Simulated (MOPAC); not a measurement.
# C4H2Br− (SMILES [C-]#CC(=C)Br), step by step

Wanted: a geometry optimisation (singlet C4H2Br−, PM6), then the harmonic vibrations (singlet C4H2Br−, PM6), then energy and one-electron properties (singlet C4H2Br−, PM6), then the vertical excitations (singlet C4H2Br−, INDO/S(20 orbitals)), then a single-point energy (triplet C4H2Br−, PM6), then a geometry optimisation (triplet C4H2Br−, PM6) of C4H2Br. 

The calculation is run with MOPAC 23.2.5.

6 further runs of the same task are left out: 6 set aside as unsound or not needed.

## 1. Starting point

C4H2Br−: 7 atoms, total charge -1, spin state singlet. SMILES: `[C-]#CC(=C)Br`. All atoms were displaced at random from a relaxed shape. The run starts from this shape.

Bond lengths: C1–C2 1.195 Å, C2–C3 1.401 Å, C3–C4 1.326 Å, C3–Br5 2.056 Å, C4–H6 1.061 Å, C4–H7 1.061 Å. Angles: C1–C2–C3 171.4°, C2–C3–C4 134.8°, C2–C3–Br5 114.2°, C4–C3–Br5 111.0°, C3–C4–H6 120.4°, C3–C4–H7 121.1°, H6–C4–H7 118.0°.

## 2. A structure relaxation at PM6 (run 1)

The input, calc.mop:

```
PM6 CYCLES=300 LBFGS GNORM=0.1 CHARGE=-1 AUX(PRECISION=6) T=10M THREADS=1
C4H2Br, PM6

C 0.590966 1 -2.267442 1 1.225062 1
C 0.483375 1 -1.160231 1 0.788051 1
C 0.175694 1 0.071049 1 0.195562 1
C -0.544198 1 0.450954 1 -0.851687 1
Br 1.103177 1 1.681917 1 1.073354 1
H -0.631561 1 1.478684 1 -1.098603 1
H -1.141431 1 -0.242986 1 -1.387594 1
```

The run is started by

```
$ mopac calc.mop
```

calc.out:

```text
MOPAC v23.2.5
PM6 CALCULATION RESULTS
[...]
 *  GNORM      - EXIT WHEN GRADIENT NORM DROPS BELOW 0.100
[...]
           Empirical Formula: C4 H2 Br  =     7 atoms
      MOLECULAR POINT GROUP   :   Cs
[...]
 CYCLE:     1 TIME:   0.004 TIME LEFT: 10.00M  GRAD.:   181.324 HEAT:  77.42255
[...]
 CYCLE:    47 TIME:   0.004 TIME LEFT: 10.00M  GRAD.:     0.058 HEAT:  66.39912
[...]
     HERBERTS TEST WAS SATISFIED IN BFGS
     SCF FIELD WAS ACHIEVED
[...]
          FINAL HEAT OF FORMATION =         66.39912 KCAL/MOL =     277.81392 KJ/MOL
          COSMO AREA              =        129.54 SQUARE ANGSTROMS
          COSMO VOLUME            =        116.74 CUBIC ANGSTROMS
          GRADIENT NORM           =          0.05764          =       0.02179 PER ATOM
          IONIZATION POTENTIAL    =          4.391177 EV
          HOMO LUMO ENERGIES (EV) =         -4.391  4.521
          NO. OF FILLED LEVELS    =         13
          MOLECULAR WEIGHT        =        129.9638         POINT GROUP:  Cs
[...]
                             CARTESIAN COORDINATES
   1    C        0.721219843    -2.270178248     1.366116552
   2    C        0.418591515    -1.155080180     0.754121822
   3    C        0.137672450     0.008643365     0.160026570
   4    C       -0.580454485     0.486986183    -0.854353704
   5   Br        1.153082692     1.611567320     1.133767756
   6    H       -0.651748146     1.511199599    -1.151411663
   7    H       -1.162341869    -0.181193039    -1.464122333
           Empirical Formula: C4 H2 Br  =     7 atoms
      MOLECULAR POINT GROUP   :   Cs
[...]
              NET ATOMIC CHARGES AND DIPOLE CONTRIBUTIONS
  ATOM NO.   TYPE          CHARGE      No. of ELECS.   s-Pop       p-Pop       d-Pop
    1          C           0.114387        3.8856     1.68366     2.20195
    2          C          -0.827277        4.8273     1.13984     3.68744
    3          C           0.594721        3.4053     1.09670     2.30857
    4          C          -0.711975        4.7120     1.10343     3.60854
    5         Br          -0.523625        7.5236     1.99536     5.52280     0.00546
    6          H           0.178392        0.8216     0.82161
    7          H           0.175378        0.8246     0.82462
 DIPOLE           X         Y         Z       TOTAL
 POINT-CHG.     0.321     2.299    -0.055     2.322
 HYBRID        -0.155     2.077    -0.618     2.173
 SUM            0.166     4.376    -0.673     4.431
[...]
 * JOB ENDED NORMALLY *
[...]
```

Wall time 0.16 s (1 thread of Arm Neoverse N1, shared host).

Step by step:

```
step  energy from the first frame kept (eV)  largest force (eV/Å)
   0                                 0.0000                6.0178
   2                                -0.1904                3.4890
   4                                -0.1906                3.4874
   6                                -0.2884                3.4182
   8                                -0.4133                0.7814
  10                                -0.4225                0.5128
  12                                -0.4402                0.8152
  14                                -0.4579                0.2155
  16                                -0.4624                0.3828
  18                                -0.4720                0.1807
  20                                -0.4748                0.1552
  22                                -0.4759                0.0905
  24                                -0.4768                0.1024
  26                                -0.4778                0.1070
  28                                -0.4780                0.0243
  30                                -0.4780                0.0110
  32                                -0.4780                0.0039
  34                                -0.4780                0.0043
  36                                -0.4780                0.0028
  38                                -0.4780                0.0035
  40                                -0.4780                0.0038
  42                                -0.4780                0.0368
  44                                -0.4780                0.0034
  46                                -0.4780                0.0014
```

After the run. Bond lengths: C1–C2 1.308 Å, C2–C3 1.336 Å, C3–C4 1.332 Å, C3–Br5 2.133 Å, C4–H6 1.069 Å, C4–H7 1.076 Å. Angles: C1–C2–C3 177.9°, C2–C3–C4 139.9°, C2–C3–Br5 110.6°, C4–C3–Br5 109.5°, C3–C4–H6 126.3°, C3–C4–H7 120.0°, H6–C4–H7 113.7°.

## 3. Vibrational wavenumbers at PM6 (run 2)

The input, run.mop:

```
PM6 CHARGE=-1 FORCE THERMO(100,1000,300) LET THREADS=1 AUX(PRECISION=6)
C4H2Br frequencies
[C-]#CC(=C)Br
C 0.721220 1 -2.270178 1 1.366117 1
C 0.418592 1 -1.155080 1 0.754122 1
C 0.137672 1 0.008643 1 0.160027 1
C -0.580454 1 0.486986 1 -0.854354 1
Br 1.153083 1 1.611567 1 1.133768 1
H -0.651748 1 1.511200 1 -1.151412 1
H -1.162342 1 -0.181193 1 -1.464122 1
```

The run is started by

```
$ mopac run.mop
```

run.out:

```text
MOPAC v23.2.5
PM6 CALCULATION RESULTS
[...]
           Empirical Formula: C4 H2 Br  =     7 atoms
      MOLECULAR POINT GROUP   :   Cs
[...]
 DIPOLE           X         Y         Z       TOTAL
 POINT-CHG.   -11.590    -4.392     0.001    12.395
 HYBRID         2.096     0.570    -0.000     2.173
 SUM           -9.494    -3.822     0.001    10.235
          GRADIENT NORM =   0.09954
[...]
          ZERO POINT ENERGY      26.453 KCAL/MOL
[...]
 FREQUENCY           150.13         C 2 -- C 3         +38.5% (447.0%)      0.6%
[...]
 FREQUENCY           252.87         C 1 -- C 2         +33.8% (127.1%)      0.0%
[...]
 FREQUENCY          1964.25         C 3 -- C 4         +42.2% ( 96.5%)     97.3%
[...]
 FREQUENCY          2756.75         C 4 -- H 7         +65.4% ( 83.1%)     99.3%
[...]
 FREQUENCY          2818.56         C 4 -- H 6         +66.3% ( 80.8%)     97.4%
[...]
 FREQUENCY          3820.12         C 1 -- C 2         +76.3% ( 99.7%)    100.0%
[...]
   TEMP. (K)   PARTITION FUNCTION   H.O.F.    ENTHALPY  HEAT CAPACITY ENTROPY
                                   KCAL/MOL   CAL/MOLE    CAL/K/MOL  CAL/K/MOL
 298.00  VIB.     0.5698D+01                  1630.8007    11.5233     8.9304
         ROT.     0.2009D+06                   888.2803     2.9808    27.2458
         INT.     0.1145D+07                  2519.0810    14.5041    36.1762
         TRA.     0.1432D+28                  1480.4672     4.9680    40.4970
         TOT.                       66.399    3999.5482    19.4722    76.6732
 100.00  VIB.     0.1186D+01                    96.0104     3.1145     1.2990
         ROT.     0.3905D+05                   298.0806     2.9808    23.9910
[...]
           FORCE CONSTANT IN CARTESIAN COORDINATES (Millidynes/A)
    ATOM   CHEMICAL       X               Y               Z
   NUMBER   SYMBOL  FORCE CONSTANT  FORCE CONSTANT  FORCE CONSTANT
      1       C       50.292521        0.195669        0.187408
      2       C       57.791423        1.538313        1.109514
      3       C       17.115754        5.649105        1.923805
      4       C       11.884087        8.954588        1.728767
      5      Br        0.440510        1.532508        0.076545
      6       H        4.160523        0.933545        0.285593
      7       H        0.689366        4.274754        0.236035
[...]
 * JOB ENDED NORMALLY *
[...]
```

It took 0.2 s on 1 thread of Arm Neoverse N1, shared host.

## 4. The charge distribution at PM6 (run 3)

The input, calc.mop:

```
PI MULLIK CHARGE=-1 1SCF DISP PM6 AUX(PRECISION=9) THREADS=1
PM6 properties

C 0.721220 1 -2.270178 1 1.366117 1
C 0.418592 1 -1.155080 1 0.754122 1
C 0.137672 1 0.008643 1 0.160027 1
C -0.580454 1 0.486986 1 -0.854354 1
Br 1.153083 1 1.611567 1 1.133768 1
H -0.651748 1 1.511200 1 -1.151412 1
H -1.162342 1 -0.181193 1 -1.464122 1
```

The run is started by

```
$ mopac calc.mop
```

calc.out:

```text
MOPAC v23.2.5
PM6 CALCULATION RESULTS
[...]
           Empirical Formula: C4 H2 Br  =     7 atoms
      MOLECULAR POINT GROUP   :   Cs
[...]
     SCF FIELD WAS ACHIEVED
[...]
     *    WARNING - An energy term is incorrect or missing!
     *    FINAL HEAT OF FORMATION     =     66.39910 KCAL/MOL
     *    SUM OF CONTRIBUTIONS TO HoF =     65.16463 KCAL/MOL
     *                     DIFFERENCE =      1.23448 KCAL/MOL
          TOTAL ENERGY            =       -742.75557 EV
          ELECTRONIC ENERGY       =      -2159.77609 EV
          CORE-CORE REPULSION     =       1417.02052 EV
          COSMO AREA              =        129.54 SQUARE ANGSTROMS
          COSMO VOLUME            =        116.74 CUBIC ANGSTROMS
          IONIZATION POTENTIAL    =          4.391152 EV
          HOMO LUMO ENERGIES (EV) =         -4.391  4.522
          NO. OF FILLED LEVELS    =         13
          MOLECULAR WEIGHT        =        129.9638         POINT GROUP:  Cs
[...]
                             CARTESIAN COORDINATES
   1    C        0.721220000    -2.270178000     1.366117000
   2    C        0.418592000    -1.155080000     0.754122000
   3    C        0.137672000     0.008643000     0.160027000
   4    C       -0.580454000     0.486986000    -0.854354000
   5   Br        1.153083000     1.611567000     1.133768000
   6    H       -0.651748000     1.511200000    -1.151412000
   7    H       -1.162342000    -0.181193000    -1.464122000
           Empirical Formula: C4 H2 Br  =     7 atoms
      MOLECULAR POINT GROUP   :   Cs
[...]
              NET ATOMIC CHARGES AND DIPOLE CONTRIBUTIONS
  ATOM NO.   TYPE          CHARGE      No. of ELECS.   s-Pop       p-Pop       d-Pop
    1          C           0.114409        3.8856     1.68367     2.20192
    2          C          -0.827294        4.8273     1.13983     3.68746
    3          C           0.594713        3.4053     1.09670     2.30858
    4          C          -0.711955        4.7120     1.10343     3.60853
    5         Br          -0.523628        7.5236     1.99537     5.52280     0.00546
    6          H           0.178385        0.8216     0.82162
    7          H           0.175369        0.8246     0.82463
 DIPOLE           X         Y         Z       TOTAL
 POINT-CHG.     0.321     2.299    -0.055     2.322
 HYBRID        -0.155     2.077    -0.618     2.173
 SUM            0.166     4.376    -0.672     4.430
[...]
 * JOB ENDED NORMALLY *
[...]
```

It took 0.04 s on 1 thread of Arm Neoverse N1, shared host.

Atomic charges (e):

| atom | program's own | Mulliken |
| --- | --- | --- |
| C1 | +0.114 | +0.190 |
| C2 | -0.827 | -0.929 |
| C3 | +0.595 | +0.545 |
| C4 | -0.712 | -0.846 |
| Br5 | -0.524 | -0.410 |
| H6 | +0.178 | +0.225 |
| H7 | +0.175 | +0.225 |

(Part 1 of 2 ends here.)
